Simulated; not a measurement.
# Al3Se2: one candidate structure, part 2 of 3

Where does Al3Se2 go from the start given, random cell with space group P31m (No. 157)?

DFT PBE, scalar-relativistic, plane waves, PAW. Earlier steps stand in the parts before.

**3. A loose first relaxation**

The input, input.yaml:

```yaml
crystal:
  lattice:
    - [5.6962875827, 0.0, 0.0]
    - [-2.8481437914, 4.9331297539, 0.0]
    - [0.0, 0.0, 3.7064302836]
  atoms:
    - { symbol: Al, position: [0.2951356746, 0.0, 0.0] }
    - { symbol: Al, position: [0.0, 0.2951356746, 0.0] }
    - { symbol: Al, position: [0.7048643254, 0.7048643254, 0.0] }
    - { symbol: Se, position: [0.6666666667, 0.3333333333, 0.5] }
    - { symbol: Se, position: [0.3333333333, 0.6666666667, 0.5] }
basis:
  ecutwfc: 420
kpoints:
  mp_grid: { grid: [6, 6, 6] }
hamiltonian:
  xc: pbe
scf:
  occupations: { method: gaussian, width: 0.1 }
  lower_state_search: "off"
output:
  forces: true
  stress: true
  eigenvalues: true
relax:
  adjacent_minimum: "off"
  f_tol: 0.04
  max_steps: 70
  cell: { stress_tol: 0.4 }
```

Command:

```bash
$ dft run input.yaml --threads 1 --pin off --max-ram 2560MiB --backend cpu --events-out ev --progress --plain --runs-dir out
```

The log of the run:

```text
Warning: RAYON_NUM_THREADS=1 ignored (pool sized by the plan → 1); use --threads N
Engine: dft, x86_64-unknown-linux-gnu
Pseudopotentials: kind: paw
Pseudopotential: Al, paw, valence charge 3, recommended cutoff 420 eV (normal), Al.paw
Pseudopotential: Se, paw, valence charge 16, recommended cutoff 420 eV (normal), Se.paw
Functional definition: PBE
  parameter kappa = 0.804
  parameter beta = 0.06672455060314922
  exchange = pbe_x(kappa = kappa, mu = beta*pi^2/3)
  correlation = pbe_c(beta = beta)
Crystal: 5 atoms, lattice volume = 104.153 Å³
Basis set: ecut = 420 eV, 2065 PW (Γ), exchange–correlation on 80×80×50 points (8 copies of the dense FFT grid, shifted against one another)
Bands: 26, of which v1, the nominal top of the filled ones, is band 21 counted from 1 (20 counted from 0)
Symmetry: 12 space group operations
Space group: P-62m (ITA 189), of the structure as read, at distance tolerance 4.7e-5 Å
k-points: 28 of 216 (time reversal used)
Non-local potential: Al, projectors of the file, l = 0: 2, l = 1: 2, l = 2: 1
Non-local potential: Se, projectors of the file, l = 0: 2, l = 1: 2, l = 2: 3, l = 3: 1
PAW form: soft (Blöchl's): semilocal exchange-correlation on the pseudo side does not see the compensation charge
PAW one-centre angular grid: Al, 110 points (default); XC on 64 Gauss nodes
PAW one-centre angular grid: Se, 590 points (default); XC on 64 Gauss nodes
Initial density: superposition of atomic densities (neutral atoms: chi_scale 0, normalization atom), corrected by the library's trained network
Initial wavefunctions: pseudopotential atomic-orbital guess
Functional: x = pbe(κ = 0.804, μ = 0.2195149727645171), c = pbe(β = 0.06672455060314922)
SCF iter   1: F=—  HF=-12550.941698 eV  |F-HF|=—  |Δ(HF+E_count)|=         —  Δρ=2.27e-3  dr2=5.00e-3  ethr=1.77e-3  ⟨swp⟩=6.2  Hψ=3372  notcnv=0
preconditioner: auto → Kerker (q_TF=auto, 2.336 Å⁻¹)  [metal: Δε(μ)=0.043 eV  Ē_g=8.247 eV  σ=0.100 eV  W_gap=0.24  n_scr=26 (ndim 8)  ℏωp=16.7 eV  f_vac=0.000  D(μ)=2.86/eV (n_scr^D=26)]
SCF iter   2: F=—  HF=-12550.942606 eV  |F-HF|=—  |Δ(HF+E_count)|=   9.08e-4  Δρ=1.40e-3  dr2=2.15e-3  ethr=1.22e-5  ⟨swp⟩=1.5  Hψ=987  notcnv=0
SCF iter   3: F=—  HF=-12550.943645 eV  |F-HF|=—  |Δ(HF+E_count)|=   1.04e-3  Δρ=2.65e-4  dr2=1.65e-4  ethr=5.25e-6  ⟨swp⟩=2.0  Hψ=939  notcnv=0
SCF iter   4: F=—  HF=-12550.943684 eV  |F-HF|=—  |Δ(HF+E_count)|=   3.89e-5  Δρ=9.21e-5  dr2=1.89e-5  ethr=4.02e-7  ⟨swp⟩=2.0  Hψ=894  notcnv=0
SCF iter   5: F=—  HF=-12550.943783 eV  |F-HF|=—  |Δ(HF+E_count)|=   9.94e-5  Δρ=2.53e-5  dr2=1.33e-6  ethr=4.60e-8  ⟨swp⟩=2.0  Hψ=906  notcnv=0
SCF iter   6: F=-12550.943783 eV  HF=-12550.943783 eV  |F-HF|=1.94e-9  |Δ(HF+E_count)|=   8.00e-9  Δρ=6.17e-6  dr2=6.68e-8  ethr=2.44e-10  ⟨swp⟩=5.9  Hψ=2937  notcnv=0
SCF 1 converged in 6 iterations: F = -12550.943783 eV  dr2 = 6.68e-8
relax step   1: F+E_penalty+E_count = -12550.94378299 eV  Δ(F+E_penalty+E_count) = +0.000e0 eV  max|allowed force component| = 1.375e-1 eV/Å  Δτ_max = 0.0000 Å  P = +0.296 GPa  Ω = 104.153 Å³  (6 SCF iters, dr2 threshold 1.00e-7 eV, accepted)
Crystal: 5 atoms, lattice volume = 104.819 Å³
Basis set: ecut = 420 eV, 2051 PW (Γ), exchange–correlation on 80×80×50 points (8 copies of the dense FFT grid, shifted against one another)
Initial density: handed on by an earlier stage of this run
Initial wavefunctions: those handed on with the density
iter 1 solved again at ethr=6.85e-5 eV; its pass at ethr=3.10e-3 eV (dr2=2.81e-2 eV) is discarded
SCF iter   1: F=—  HF=-12551.046517 eV  |F-HF|=—  |Δ(HF+E_count)|=         —  Δρ=3.03e-3  dr2=2.80e-2  ethr=6.85e-5  ⟨swp⟩=1.7  Hψ=4836  notcnv=0
preconditioner: auto → Kerker (q_TF=auto, 2.333 Å⁻¹)  [metal: Δε(μ)=0.082 eV  Ē_g=8.202 eV  σ=0.100 eV  W_gap=0.40  n_scr=26 (ndim 8)  ℏωp=16.6 eV  f_vac=0.000  D(μ)=1.91/eV (n_scr^D=8)]
SCF iter   2: F=—  HF=-12551.043075 eV  |F-HF|=—  |Δ(HF+E_count)|=   3.44e-3  Δρ=2.12e-3  dr2=1.51e-2  ethr=6.84e-5  ⟨swp⟩=1.0  Hψ=728  notcnv=0
SCF iter   3: F=—  HF=-12551.039582 eV  |F-HF|=—  |Δ(HF+E_count)|=   3.49e-3  Δρ=5.76e-4  dr2=1.15e-3  ethr=3.68e-5  ⟨swp⟩=2.1  Hψ=861  notcnv=0
SCF iter   4: F=—  HF=-12551.039385 eV  |F-HF|=—  |Δ(HF+E_count)|=   1.97e-4  Δρ=3.40e-4  dr2=1.26e-4  ethr=2.79e-6  ⟨swp⟩=2.0  Hψ=1306  notcnv=0
SCF iter   5: F=—  HF=-12551.039491 eV  |F-HF|=—  |Δ(HF+E_count)|=   1.06e-4  Δρ=9.00e-5  dr2=1.28e-5  ethr=3.08e-7  ⟨swp⟩=3.0  Hψ=1383  notcnv=0
SCF iter   6: F=—  HF=-12551.039496 eV  |F-HF|=—  |Δ(HF+E_count)|=   5.06e-6  Δρ=3.03e-5  dr2=1.50e-6  ethr=3.12e-8  ⟨swp⟩=2.0  Hψ=932  notcnv=0
SCF iter   7: F=-12551.039496 eV  HF=-12551.039496 eV  |F-HF|=9.80e-9  |Δ(HF+E_count)|=   4.78e-7  Δρ=6.35e-6  dr2=5.14e-8  ethr=1.22e-9  ⟨swp⟩=7.2  Hψ=3661  notcnv=0
SCF 2 converged in 7 iterations: F = -12551.039496 eV  dr2 = 5.14e-8
relax step   2: F+E_penalty+E_count = -12551.03949646 eV  Δ(F+E_penalty+E_count) = -9.571e-2 eV  max|allowed force component| = 5.642e-3 eV/Å  Δτ_max = 0.0602 Å  P = -0.296 GPa  Ω = 104.819 Å³  energy of the carried Pulay correction = -1.062e-4 eV  (7 SCF iters, dr2 threshold 5.00e-7 eV, accepted)
Basis set: ecut = 420 eV, 2051 PW (Γ), exchange–correlation on 80×80×48 points (8 copies of the dense FFT grid, shifted against one another)
Initial wavefunctions: pseudopotential atomic-orbital guess (no wavefunctions were taken with the density)
iter 1 solved again at ethr=2.25e-8 eV; its pass at ethr=3.10e-3 eV (dr2=9.21e-6 eV) is discarded
SCF iter   1: F=—  HF=-12551.037076 eV  |F-HF|=—  |Δ(HF+E_count)|=         —  Δρ=5.55e-4  dr2=7.50e-6  ethr=2.25e-8  ⟨swp⟩=3.0  Hψ=5371  notcnv=0
preconditioner: auto → Kerker (q_TF=auto, 2.333 Å⁻¹)  [metal: Δε(μ)=0.084 eV  Ē_g=8.220 eV  σ=0.100 eV  W_gap=0.42  n_scr=26 (ndim 8)  ℏωp=16.6 eV  f_vac=0.000  D(μ)=1.91/eV (n_scr^D=8)]
SCF iter   2: F=—  HF=-12551.039335 eV  |F-HF|=—  |Δ(HF+E_count)|=   2.26e-3  Δρ=2.81e-4  dr2=1.82e-6  ethr=1.83e-8  ⟨swp⟩=2.0  Hψ=934  notcnv=0
SCF iter   3: F=—  HF=-12551.040045 eV  |F-HF|=—  |Δ(HF+E_count)|=   7.10e-4  Δρ=1.30e-5  dr2=2.39e-8  ethr=4.45e-9  ⟨swp⟩=2.0  Hψ=938  notcnv=0
SCF iter   4: F=—  HF=-12551.040047 eV  |F-HF|=—  |Δ(HF+E_count)|=   1.39e-6  Δρ=1.84e-6  dr2=8.16e-9  ethr=7.80e-12  ⟨swp⟩=4.9  Hψ=2947  notcnv=0
SCF iter   5: F=-12551.040047 eV  HF=-12551.040047 eV  |F-HF|=1.06e-10  |Δ(HF+E_count)|=  7.53e-10  Δρ=1.15e-6  dr2=3.19e-9  ethr=7.80e-12  ⟨swp⟩=3.9  Hψ=2305  notcnv=0
SCF 3 converged in 5 iterations: F = -12551.040047 eV  dr2 = 3.19e-9
relax step   3: F+E_penalty+E_count = -12551.04004652 eV  Δ(F+E_penalty+E_count) = -5.501e-4 eV  max|allowed force component| = 5.385e-3 eV/Å  Δτ_max = 0.0000 Å  P = -0.290 GPa  Ω = 104.819 Å³  stress off target by 3.61e-1 GPa  SCF on the basis re-selected at this cell (its energy is not comparable with the rows above)  (5 SCF iters)
basis re-selected at this cell: Δ(F+E_penalty+E_count) = -5.501e-4 eV, ΔP = +0.006 GPa vs the last step (what re-selecting the basis moved, of the pressure what is left beyond the Pulay correction that the steps carried, after the strain that the cell walked since its last selection, with what the two solves' SCF thresholds leave and, on support functions, any second-order correction that the steps lacked; it is no measure of the basis error at this ecutwfc). The dense FFT grid was sized anew with the basis: this SCF ran on 40×40×24 points, the steps before it on 40×40×25, so part of this shift can come from that change (see relax.cell in the input reference). This SCF's stress stands 3.61e-1 GPa from its target on what of the cell is left free (relax.cell.stress_tol is 4.00e-1 GPa) and its largest allowed force component is 5.38e-3 eV/Å (relax.f_tol is 4.00e-2 eV/Å): within both
SCF converged after 5 iterations
Free energy (F): -12551.040047 eV
Harris-Foulkes:  -12551.040047 eV  (|F-HF|=1.06e-10)
Internal energy: -12551.030478 eV  (E = F + TS)
E sigma→0 (E₀):  -12551.035262 eV
Entropy (-TS):   -0.009568 eV (-1.914 meV/atom)
Fermi energy:    8.127581 eV
--- Per-component energies (eV) ---
  E_band       = -761.452447
  E_kinetic    = 299.413503
  E_local      = -5824.438680  (includes V_loc(G=0)·N_el)
  E_nonlocal   = -1158.370806
  E_hartree    = 2888.017436
  E_xc         = -325.257265
  E_vxc        = -280.206771  (∫ρ·V_xc dr)
  E_paw        = -5224.564804  (= ΣΔE_a)
  E_vpaw       = 426.115274  (= ΣTr[D̂ρ^β])
  E_aug_tail   = -0.001182  (compensation charges beyond the density's cutoff)
  E_ewald      = -3205.828679
  E_smearing   = -0.009568  (= −TS)
  E_closure    = 0.000000  (closes the sum)
  Σ components = -12551.040047   (vs F -12551.040047, Δ=0.00e0)
--- Forces (eV/Å), atoms counted from 1 ---
  atom   1  Al     0.00538480     0.00000000    -0.00000000
  atom   2  Al    -0.00269240     0.00466338     0.00000000
  atom   3  Al    -0.00269240    -0.00466338    -0.00000000
  atom   4  Se    -0.00000000     0.00000000     0.00000000
  atom   5  Se    -0.00000000    -0.00000000     0.00000000
  max |Σ_I F_I| component: 1.39e-17 eV/Å
--- Stress (GPa, compression-positive) ---
       -0.360875      -0.000000       0.000000
       -0.000000      -0.360875      -0.000000
        0.000000      -0.000000      -0.148799
  P = ⅓ Tr σ = -0.2902 GPa (-2.902 kbar)
--- Band table (eV; the first three rows and the last of 28) ---
  k-point 0: bands = ["-40.3514", "-40.3514", "-40.3502", "-40.3502", "-40.3453", "-40.3453", "-40.3448", "-40.3448", "-40.3439", "-40.3428", "-6.9703", "-5.4278", "1.5043", "1.5043", "2.3284", "3.3273", "3.3273", "5.1694", "6.6946", "8.6103", "9.4280", "9.4280", "11.7609", "12.4673", "12.7824", "12.7824"]
  k-point 1: bands = ["-40.3513", "-40.3513", "-40.3502", "-40.3502", "-40.3454", "-40.3454", "-40.3449", "-40.3449", "-40.3435", "-40.3424", "-6.7717", "-5.2725", "1.7822", "1.7822", "1.9366", "3.6104", "3.6104", "4.1584", "5.2718", "9.1034", "9.1034", "10.2072", "10.2072", "10.2888", "11.1006", "12.7477"]
  k-point 2: bands = ["-40.3513", "-40.3513", "-40.3502", "-40.3502", "-40.3456", "-40.3456", "-40.3451", "-40.3451", "-40.3426", "-40.3415", "-6.2962", "-4.9192", "0.4578", "2.5299", "2.5299", "3.4263", "4.3770", "4.4073", "4.4073", "7.3729", "7.3729", "8.2879", "8.2879", "8.4253", "12.1997", "12.1997"]
  k-point 27: bands = ["-40.3518", "-40.3508", "-40.3508", "-40.3497", "-40.3458", "-40.3455", "-40.3455", "-40.3452", "-40.3416", "-40.3416", "-5.4168", "-5.4168", "0.9818", "0.9818", "2.2706", "2.7625", "4.2718", "4.2718", "6.7141", "7.2495", "7.2495", "8.1947", "8.2786", "11.9583", "11.9583", "12.2326"]
--- Relaxed structure (2 steps of the walk, 2 accepted, 1 SCFs on fresh bases) ---
  F+E_penalty+E_count = -12551.04004652 eV   max|allowed force component| = 5.385e-3 eV/Å   (the final SCF, on the basis selected at the relaxed cell)
  cell:  # Å, volume = 104.8188 Å³
    - [5.859122720243377, 2.9692675256490164e-11, 2.126922103951735e-18]
    - [-2.929561360147403, 5.074149119606502, -1.0634610519852027e-18]
    - [1.3839344279019662e-18, -3.034377130475393e-34, 3.52568533846159]
  atoms:
    - { symbol: Al, position: [0.2845690257514367, -5.160075583052869e-19, 3.0049159291869013e-19] }
    - { symbol: Al, position: [-2.7755575615628914e-17, 0.2845690257514367, -1.502457964606639e-19] }
    - { symbol: Al, position: [0.7154309742485634, 0.7154309742485634, -1.5024579645802633e-19] }
    - { symbol: Se, position: [0.6666666666666667, 0.33333333333333337, 0.5] }
    - { symbol: Se, position: [0.3333333333333333, 0.6666666666666667, 0.5] }
```

Run time: 18 s. Hardware: 1 thread of Intel Xeon Platinum 8488C (Sapphire Rapids), shared host; peak memory 0.4 GiB.

The steps of the relaxation:

| step | energy from step 1 (eV/cell) | largest force component (eV/Å) | pressure (GPa) | volume (Å³) |
| --- | --- | --- | --- | --- |
| 1 | 0.0000 | 0.1375 | 0.30 | 104.15 |
| 2 | -0.0957 | 0.0056 | -0.30 | 104.82 |
| 3 | -0.0963 | 0.0054 | -0.29 | 104.82 |

Step 1 is the start. Step 3 repeats the geometry before it on a plane-wave basis chosen anew for that cell, so its energy need not be comparable with the rows above.

|  | before | after | change |
| --- | --- | --- | --- |
| a (Å) | 5.696 | 5.859 | +2.9 % |
| b (Å) | 5.696 | 5.859 | +2.9 % |
| c (Å) | 3.706 | 3.526 | -4.9 % |
| volume (Å³/atom) | 20.83 | 20.96 | +0.6 % |
| shortest distance (Å) | 2.739 | 2.750 | +0.4 % |
| space group (0.01 Å) | P-62m | P-62m | same |

Forces and stress were held to the start's 12 operations: a distortion of lower symmetry was not tested.

(Continued in part 3 of 3.)
